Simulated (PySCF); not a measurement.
# C₄H₈OSi: core binding energies at several levels of theory, part 3 of 4

PySCF 2.14.0. Atoms count from 0.

**7. X-ray photoelectron lines: HF, X2C**

What the job is given:

```
{"job": {"kind": "xps", "xc": "HF"}, "charge": 0, "multiplicity": 1}
Si     2.393774    -0.136215     0.452247
O      0.915556     0.656385     0.271645
C     -0.258679     0.018997     0.206026
C     -0.681786    -1.258548     0.265185
C     -2.128393    -0.849849     0.085940
C     -1.618574     0.622697     0.020272
H      2.610134    -1.073205    -0.689192
H      2.409467    -0.901856     1.733244
H      3.420632     0.936550     0.461646
H     -0.191708    -2.226078     0.391498
H     -2.796968    -1.059307     0.937499
H     -2.616213    -1.201170    -0.838662
H     -1.962070     1.276844     0.837794
H     -1.781845     1.135548    -0.941353
```

Level: delta-SCF UKS HF, pcX-2 on the ionised atom, pcseg-1 elsewhere, spin-free X2C.

The log of the run:

```text
ground state, core basis on atom 0 (Si), 170 functions
  cycle   1  E = -520.46537689  |g| = 5.53e-01
  cycle   2  E = -520.54225825  |g| = 2.76e-01
  cycle   3  E = -520.55759905  |g| = 8.36e-02
  cycle   4  E = -520.55955157  |g| = 1.47e-02
  cycle   5  E = -520.55961819  |g| = 5.34e-03
  cycle   6  E = -520.55962703  |g| = 1.31e-03
  cycle   7  E = -520.55962791  |g| = 3.98e-04
  E(ground) = -520.55962791 Eh
hole in Si 1s of atom 0
  cycle   1  E = -451.58475427  |g| = 4.31e+00
  cycle   2  E = -452.53233881  |g| = 9.91e-01
  cycle   3  E = -452.62079765  |g| = 9.14e-02
  cycle   4  E = -452.62276581  |g| = 3.76e-02
  cycle   5  E = -452.62333763  |g| = 8.74e-03
  cycle   6  E = -452.62339710  |g| = 3.60e-03
  cycle   7  E = -452.62341720  |g| = 1.95e-03
  cycle   8  E = -452.62342532  |g| = 8.63e-04
  cycle   9  E = -452.62342721  |g| = 3.80e-04
  E(ion) = -452.62342721 Eh   <S^2> = 0.7545   hole on atom = 1.000   binding energy = 1848.638 eV
hole in Si 2p of atom 0
  cycle   1  E = -516.29960547  |g| = 1.20e+00
  cycle   2  E = -516.58551440  |g| = 3.78e-01
  cycle   3  E = -516.60884913  |g| = 3.73e-02
  cycle   4  E = -516.60943506  |g| = 2.01e-02
  cycle   5  E = -516.60965821  |g| = 7.68e-03
  cycle   6  E = -516.60973248  |g| = 4.09e-03
  cycle   7  E = -516.60976502  |g| = 2.04e-03
  cycle   8  E = -516.60977408  |g| = 8.42e-04
  cycle   9  E = -516.60977557  |g| = 3.23e-04
  E(ion) = -516.60977557 Eh   <S^2> = 0.7584   hole on atom = 1.002   binding energy = 107.481 eV
  2p3/2 = 107.271 eV   2p1/2 = 107.865 eV
ground state, core basis on atom 1 (O), 159 functions
  cycle   1  E = -520.52255041  |g| = 3.91e-02
  cycle   2  E = -520.52271135  |g| = 1.01e-02
  cycle   3  E = -520.52272664  |g| = 5.92e-03
  cycle   4  E = -520.52273339  |g| = 5.81e-04
  cycle   5  E = -520.52273355  |g| = 2.20e-04
  E(ground) = -520.52273355 Eh
hole in O 1s of atom 1
  cycle   1  E = -499.92941779  |g| = 2.21e+00
  cycle   2  E = -500.43292235  |g| = 1.20e+00
  cycle   3  E = -500.75246837  |g| = 1.28e-01
  cycle   4  E = -500.75775505  |g| = 4.14e-02
  cycle   5  E = -500.75859660  |g| = 1.44e-02
  cycle   6  E = -500.75883040  |g| = 6.15e-03
  cycle   7  E = -500.75887352  |g| = 2.35e-03
  cycle   8  E = -500.75888338  |g| = 1.38e-03
  cycle   9  E = -500.75888985  |g| = 1.29e-03
  cycle  10  E = -500.75889651  |g| = 1.27e-03
  cycle  11  E = -500.75890485  |g| = 1.26e-03
  cycle  12  E = -500.75893082  |g| = 1.24e-03
  cycle  13  E = -500.75906134  |g| = 1.03e-03
  cycle  14  E = -500.75910320  |g| = 6.61e-04
  cycle  15  E = -500.75912044  |g| = 2.40e-04
  E(ion) = -500.75912044 Eh   <S^2> = 0.8210   hole on atom = 1.000   binding energy = 537.795 eV
ground state, core basis on atom 2 (C), 159 functions
  cycle   1  E = -520.49427457  |g| = 5.55e-02
  cycle   2  E = -520.49463149  |g| = 3.28e-02
  cycle   3  E = -520.49482121  |g| = 4.64e-03
  cycle   4  E = -520.49482741  |g| = 1.23e-03
  cycle   5  E = -520.49482794  |g| = 5.03e-04
  cycle   6  E = -520.49482806  |g| = 8.26e-05
  E(ground) = -520.49482806 Eh
hole in C 1s of atom 2
  cycle   1  E = -509.19327941  |g| = 1.50e+00
  cycle   2  E = -509.43751427  |g| = 9.90e-01
  cycle   3  E = -509.75712769  |g| = 1.53e-01
  cycle   4  E = -509.76874067  |g| = 4.50e-02
  cycle   5  E = -509.77060980  |g| = 2.71e-02
  cycle   6  E = -509.77250064  |g| = 2.25e-02
  cycle   7  E = -509.77450894  |g| = 2.00e-02
  cycle   8  E = -509.77648267  |g| = 1.78e-02
  cycle   9  E = -509.78008284  |g| = 8.70e-03
  cycle  10  E = -509.78054733  |g| = 3.28e-03
  cycle  11  E = -509.78059063  |g| = 1.85e-03
  cycle  12  E = -509.78059305  |g| = 9.28e-04
  cycle  13  E = -509.78059622  |g| = 5.32e-04
  cycle  14  E = -509.78059748  |g| = 1.22e-04
  E(ion) = -509.78059748 Eh   <S^2> = 1.1470   hole on atom = 1.000   binding energy = 291.549 eV
ground state, core basis on atom 3 (C), 159 functions
  cycle   1  E = -520.49091109  |g| = 2.99e-02
  cycle   2  E = -520.49101738  |g| = 9.47e-03
  cycle   3  E = -520.49103434  |g| = 4.76e-03
  cycle   4  E = -520.49103959  |g| = 5.48e-04
  cycle   5  E = -520.49103970  |g| = 2.60e-04
  E(ground) = -520.49103970 Eh
hole in C 1s of atom 3
  cycle   1  E = -509.26988082  |g| = 1.50e+00
  cycle   2  E = -509.57212294  |g| = 9.02e-01
  cycle   3  E = -509.84144611  |g| = 1.38e-01
  cycle   4  E = -509.85017409  |g| = 4.80e-02
  cycle   5  E = -509.85155868  |g| = 2.18e-02
  cycle   6  E = -509.85251693  |g| = 1.33e-02
  cycle   7  E = -509.85299290  |g| = 8.58e-03
  cycle   8  E = -509.85328446  |g| = 5.57e-03
  cycle   9  E = -509.85344303  |g| = 2.29e-03
  cycle  10  E = -509.85347451  |g| = 8.62e-04
  cycle  11  E = -509.85347691  |g| = 3.78e-04
  E(ion) = -509.85347691 Eh   <S^2> = 0.8369   hole on atom = 1.000   binding energy = 289.463 eV
ground state, core basis on atom 4 (C), 159 functions
  cycle   1  E = -520.48919443  |g| = 2.86e-02
  cycle   2  E = -520.48930071  |g| = 5.47e-03
  cycle   3  E = -520.48930888  |g| = 2.61e-03
  cycle   4  E = -520.48931062  |g| = 5.05e-04
  cycle   5  E = -520.48931074  |g| = 2.64e-04
  E(ground) = -520.48931074 Eh
hole in C 1s of atom 4
  cycle   1  E = -509.25371731  |g| = 1.50e+00
  cycle   2  E = -509.58958997  |g| = 8.13e-01
  cycle   3  E = -509.80746753  |g| = 1.17e-01
  cycle   4  E = -509.81340770  |g| = 3.13e-02
  cycle   5  E = -509.81409209  |g| = 1.81e-02
  cycle   6  E = -509.81460864  |g| = 1.06e-02
  cycle   7  E = -509.81491643  |g| = 4.41e-03
  cycle   8  E = -509.81496684  |g| = 2.28e-03
  cycle   9  E = -509.81498119  |g| = 1.61e-03
  cycle  10  E = -509.81499131  |g| = 1.45e-03
  cycle  11  E = -509.81500640  |g| = 1.24e-03
  cycle  12  E = -509.81503047  |g| = 8.48e-04
  cycle  13  E = -509.81504672  |g| = 3.74e-04
  E(ion) = -509.81504672 Eh   <S^2> = 0.8001   hole on atom = 1.000   binding energy = 290.462 eV
ground state, core basis on atom 5 (C), 159 functions
  cycle   1  E = -520.48935009  |g| = 2.78e-02
  cycle   2  E = -520.48944122  |g| = 6.24e-03
  cycle   3  E = -520.48944904  |g| = 3.16e-03
  cycle   4  E = -520.48945167  |g| = 5.66e-04
  cycle   5  E = -520.48945178  |g| = 2.12e-04
  E(ground) = -520.48945178 Eh
hole in C 1s of atom 5
  cycle   1  E = -509.25318049  |g| = 1.50e+00
  cycle   2  E = -509.59238601  |g| = 8.04e-01
  cycle   3  E = -509.80527597  |g| = 1.17e-01
  cycle   4  E = -509.81112102  |g| = 2.88e-02
  cycle   5  E = -509.81176318  |g| = 1.70e-02
  cycle   6  E = -509.81225235  |g| = 9.88e-03
  cycle   7  E = -509.81253328  |g| = 4.05e-03
  cycle   8  E = -509.81258277  |g| = 2.58e-03
  cycle   9  E = -509.81260611  |g| = 2.31e-03
  cycle  10  E = -509.81263073  |g| = 2.26e-03
  cycle  11  E = -509.81267308  |g| = 2.19e-03
  cycle  12  E = -509.81277912  |g| = 1.99e-03
  cycle  13  E = -509.81300077  |g| = 1.27e-03
  cycle  14  E = -509.81297393  |g| = 1.16e-03
  cycle  15  E = -509.81301673  |g| = 2.02e-04
  cycle  16  E = -509.81301581  |g| = 2.57e-04
  E(ion) = -509.81301581 Eh   <S^2> = 0.8536   hole on atom = 1.000   binding energy = 290.521 eV
```

Run time: 63 s. Hardware: 1 thread of Arm Neoverse N1, shared host; peak memory 0.53 GiB.

The holes in one table. −ε is the ground-state orbital energy:

```csv
hole,stands for,environment,ΔSCF (eV; 2p as the shell's mean),−ε (eV),⟨S²⟩
Si1s on Si0,Si0,"silicon bonded to O, 3 H",1848.64,1876.9,0.754
Si2p on Si0,Si0,"silicon bonded to O, 3 H",107.47,115.9,0.758
O1s on O1,O1,"oxygen bonded to C, Si",537.80,560.4,0.821
C1s on C2,C2,alkene carbon bearing oxygen,291.55 (doubtful),307.5,1.147
C1s on C3,C3,β carbon of an enol-ether or enamine type C=C,289.46,305.3,0.837
C1s on C4,C4,allylic sp3 CH2,290.46,305.7,0.800
C1s on C5,C5,allylic sp3 CH2,290.52 (doubtful),305.8,0.854
```

Doubtful: the ion did not converge, its hole moved, or its ⟨S²⟩ is well above 0.75. Rows just under that mark are hardly safer.

With the spin-orbit splitting: Si0 2p3/2 107.27, 2p1/2 107.86 eV. The table gives each 2p level as the mean over the whole 2p shell (two parts 2p3/2, one part 2p1/2), which differs a little from the single hole in the log.

**8. Core-electron binding energies: SCAN, X2C**

Settings changed since step 7:

```diff
@@ -1,2 +1,2 @@
-{"job": {"kind": "xps", "xc": "HF"}, "charge": 0, "multiplicity": 1}
+{"job": {"kind": "xps", "basis": "pcX-1"}, "charge": 0, "multiplicity": 1}
 Si     2.393774    -0.136215     0.452247
```

Level: delta-SCF UKS SCAN, pcX-1 on the ionised atom, pcseg-1 elsewhere, spin-free X2C.

The log of the run:

```text
ground state, core basis on atom 0 (Si), 150 functions
  cycle   1  E = -522.41832203  |g| = 6.33e-01
  cycle   2  E = -522.27751994  |g| = 1.04e+00
  cycle   3  E = -522.49990130  |g| = 1.70e-01
  cycle   4  E = -522.50505891  |g| = 7.55e-02
  cycle   5  E = -522.50641487  |g| = 2.74e-02
  cycle   6  E = -522.50661184  |g| = 7.17e-03
  cycle   7  E = -522.50662478  |g| = 9.41e-04
  cycle   8  E = -522.50662527  |g| = 6.03e-04
  cycle   9  E = -522.50662486  |g| = 5.00e-05
  E(ground) = -522.50805072 Eh
hole in Si 1s of atom 0
  cycle   1  E = -453.54820301  |g| = 4.35e+00
  cycle   2  E = -452.68849856  |g| = 2.31e+00
  cycle   3  E = -452.58671328  |g| = 1.89e+00
  cycle   4  E = -454.40334669  |g| = 6.47e-01
  cycle   5  E = -454.50142201  |g| = 4.80e-01
  cycle   6  E = -454.58732628  |g| = 1.36e-01
  cycle   7  E = -454.59564195  |g| = 5.53e-02
  cycle   8  E = -454.59707018  |g| = 2.31e-02
  cycle   9  E = -454.59734082  |g| = 3.69e-03
  cycle  10  E = -454.59734848  |g| = 1.22e-03
  cycle  11  E = -454.59734915  |g| = 4.39e-04
  E(ion) = -454.60678293 Eh   <S^2> = 0.7523   hole on atom = 1.000   binding energy = 1847.688 eV
hole in Si 2p of atom 0
  cycle   1  E = -518.20512277  |g| = 1.22e+00
  cycle   2  E = -517.08482369  |g| = 1.42e+00
  cycle   3  E = -518.14503292  |g| = 8.14e-01
  cycle   4  E = -518.48025081  |g| = 2.50e-01
  cycle   5  E = -518.49487632  |g| = 2.39e-01
  cycle   6  E = -518.51848430  |g| = 6.00e-02
  cycle   7  E = -518.52010034  |g| = 2.66e-02
  cycle   8  E = -518.52042769  |g| = 8.72e-03
  cycle   9  E = -518.52046593  |g| = 1.59e-03
  cycle  10  E = -518.52046804  |g| = 5.72e-04
  cycle  11  E = -518.52046877  |g| = 1.48e-04
  E(ion) = -518.53258831 Eh   <S^2> = 0.7515   hole on atom = 1.002   binding energy = 108.178 eV
  2p3/2 = 107.915 eV   2p1/2 = 108.539 eV
ground state, core basis on atom 1 (O), 138 functions
  cycle   1  E = -522.41131015  |g| = 3.51e-02
  cycle   2  E = -522.41134430  |g| = 2.69e-02
  cycle   3  E = -522.41148916  |g| = 1.96e-02
  cycle   4  E = -522.41156941  |g| = 4.99e-03
  cycle   5  E = -522.41157654  |g| = 1.34e-03
  cycle   6  E = -522.41157755  |g| = 2.96e-04
  E(ground) = -522.45171887 Eh
hole in O 1s of atom 1
  cycle   1  E = -501.78784989  |g| = 2.23e+00
  cycle   2  E = -500.80945439  |g| = 2.43e+00
  cycle   3  E = -502.29630810  |g| = 7.79e-01
  cycle   4  E = -502.43031775  |g| = 5.85e-01
  cycle   5  E = -502.61174536  |g| = 9.02e-02
  cycle   6  E = -502.61436627  |g| = 4.36e-02
  cycle   7  E = -502.61535520  |g| = 6.66e-03
  cycle   8  E = -502.61538114  |g| = 2.11e-03
  cycle   9  E = -502.61538652  |g| = 1.53e-03
  cycle  10  E = -502.61539158  |g| = 1.11e-03
  cycle  11  E = -502.61540072  |g| = 8.92e-04
  cycle  12  E = -502.61540906  |g| = 5.04e-04
  cycle  13  E = -502.61541301  |g| = 2.01e-04
  E(ion) = -502.65669509 Eh   <S^2> = 0.7659   hole on atom = 1.000   binding energy = 538.650 eV
ground state, core basis on atom 2 (C), 138 functions
  cycle   1  E = -522.40865659  |g| = 3.60e-02
  cycle   2  E = -522.40786785  |g| = 6.66e-02
  cycle   3  E = -522.40884516  |g| = 1.26e-02
  cycle   4  E = -522.40888034  |g| = 5.16e-03
  cycle   5  E = -522.40888961  |g| = 7.69e-04
  cycle   6  E = -522.40888784  |g| = 3.02e-04
  E(ground) = -522.45233376 Eh
hole in C 1s of atom 2
  cycle   1  E = -511.10771725  |g| = 1.52e+00
  cycle   2  E = -509.78384996  |g| = 2.22e+00
  cycle   3  E = -511.55768775  |g| = 5.11e-01
  cycle   4  E = -511.57078661  |g| = 4.71e-01
  cycle   5  E = -511.67683166  |g| = 1.24e-01
  cycle   6  E = -511.68315105  |g| = 3.17e-02
  cycle   7  E = -511.68378952  |g| = 1.23e-02
  cycle   8  E = -511.68408289  |g| = 7.72e-03
  cycle   9  E = -511.68423275  |g| = 5.85e-03
  cycle  10  E = -511.68430336  |g| = 3.05e-03
  cycle  11  E = -511.68431475  |g| = 9.19e-04
  cycle  12  E = -511.68431798  |g| = 5.25e-04
  cycle  13  E = -511.68431708  |g| = 1.93e-04
  E(ion) = -511.72660668 Eh   <S^2> = 0.8407   hole on atom = 1.000   binding energy = 291.862 eV
ground state, core basis on atom 3 (C), 138 functions
  cycle   1  E = -522.40863126  |g| = 4.83e-02
  cycle   2  E = -522.40650641  |g| = 1.01e-01
  cycle   3  E = -522.40911061  |g| = 1.36e-02
  cycle   4  E = -522.40914756  |g| = 6.23e-03
  cycle   5  E = -522.40915506  |g| = 1.46e-03
  cycle   6  E = -522.40915492  |g| = 3.31e-04
  E(ground) = -522.45237856 Eh
hole in C 1s of atom 3
  cycle   1  E = -511.17966007  |g| = 1.51e+00
  cycle   2  E = -510.21365290  |g| = 2.00e+00
  cycle   3  E = -511.61776671  |g| = 5.88e-01
  cycle   4  E = -511.68419087  |g| = 4.41e-01
  cycle   5  E = -511.75883624  |g| = 8.65e-02
  cycle   6  E = -511.76167589  |g| = 2.67e-02
  cycle   7  E = -511.76205290  |g| = 7.56e-03
  cycle   8  E = -511.76208984  |g| = 3.92e-03
  cycle   9  E = -511.76210283  |g| = 1.94e-03
  cycle  10  E = -511.76210642  |g| = 9.56e-04
  cycle  11  E = -511.76210869  |g| = 2.24e-04
  E(ion) = -511.80474755 Eh   <S^2> = 0.7804   hole on atom = 1.000   binding energy = 289.737 eV
ground state, core basis on atom 4 (C), 138 functions
  cycle   1  E = -522.40829140  |g| = 4.22e-02
  cycle   2  E = -522.40748692  |g| = 6.80e-02
  cycle   3  E = -522.40861714  |g| = 1.67e-02
  cycle   4  E = -522.40868117  |g| = 5.60e-03
  cycle   5  E = -522.40868696  |g| = 1.17e-03
  cycle   6  E = -522.40868804  |g| = 3.72e-04
  E(ground) = -522.45128969 Eh
hole in C 1s of atom 4
  cycle   1  E = -511.16250199  |g| = 1.51e+00
  cycle   2  E = -510.40342820  |g| = 1.87e+00
  cycle   3  E = -511.63915387  |g| = 4.51e-01
  cycle   4  E = -511.64692744  |g| = 4.19e-01
  cycle   5  E = -511.72639734  |g| = 6.39e-02
  cycle   6  E = -511.72795211  |g| = 2.20e-02
  cycle   7  E = -511.72820279  |g| = 6.83e-03
  cycle   8  E = -511.72822730  |g| = 4.16e-03
  cycle   9  E = -511.72824005  |g| = 1.72e-03
  cycle  10  E = -511.72824363  |g| = 6.99e-04
  cycle  11  E = -511.72824544  |g| = 3.79e-04
  E(ion) = -511.77033775 Eh   <S^2> = 0.7708   hole on atom = 1.000   binding energy = 290.644 eV
ground state, core basis on atom 5 (C), 138 functions
  cycle   1  E = -522.40780485  |g| = 4.38e-02
  cycle   2  E = -522.40743206  |g| = 5.67e-02
  cycle   3  E = -522.40822161  |g| = 5.23e-03
  cycle   4  E = -522.40821502  |g| = 7.42e-03
  cycle   5  E = -522.40823049  |g| = 7.62e-04
  cycle   6  E = -522.40823180  |g| = 3.86e-04
  E(ground) = -522.45128106 Eh
hole in C 1s of atom 5
  cycle   1  E = -511.16107238  |g| = 1.51e+00
  cycle   2  E = -510.39976407  |g| = 1.88e+00
  cycle   3  E = -511.65033145  |g| = 4.13e-01
  cycle   4  E = -511.68143479  |g| = 2.88e-01
  cycle   5  E = -511.72213426  |g| = 8.62e-02
  cycle   6  E = -511.72461690  |g| = 5.22e-02
  cycle   7  E = -511.72572275  |g| = 8.04e-03
  cycle   8  E = -511.72576130  |g| = 4.09e-03
  cycle   9  E = -511.72577696  |g| = 1.60e-03
  cycle  10  E = -511.72578093  |g| = 8.66e-04
  cycle  11  E = -511.72578341  |g| = 5.18e-04
  cycle  12  E = -511.72578563  |g| = 3.64e-04
  E(ion) = -511.76838325 Eh   <S^2> = 0.7711   hole on atom = 1.000   binding energy = 290.696 eV
```

Run time: 69 s. Hardware: 1 thread of Arm Neoverse N1, shared host; peak memory 0.46 GiB.

Binding energies by hole, beside the orbital energy of the ground state; the difference holds orbital relaxation and, for a density functional, its self-interaction error:

```csv
hole,stands for,environment,ΔSCF (eV; 2p as the shell's mean),−ε (eV),⟨S²⟩
Si1s on Si0,Si0,"silicon bonded to O, 3 H",1847.69,1794.3,0.752
Si2p on Si0,Si0,"silicon bonded to O, 3 H",108.12,97.1,0.752
O1s on O1,O1,"oxygen bonded to C, Si",538.65,517.2,0.766
C1s on C2,C2,alkene carbon bearing oxygen,291.86,275.1,0.841
C1s on C3,C3,β carbon of an enol-ether or enamine type C=C,289.74,273.2,0.780
C1s on C4,C4,allylic sp3 CH2,290.64,273.7,0.771
C1s on C5,C5,allylic sp3 CH2,290.70,273.7,0.771
```

With the spin-orbit splitting: Si0 2p3/2 107.91, 2p1/2 108.54 eV. The table gives each 2p level as the mean over the whole 2p shell (two parts 2p3/2, one part 2p1/2), which differs a little from the single hole in the log.

(Part 3 of 4 ends here.)
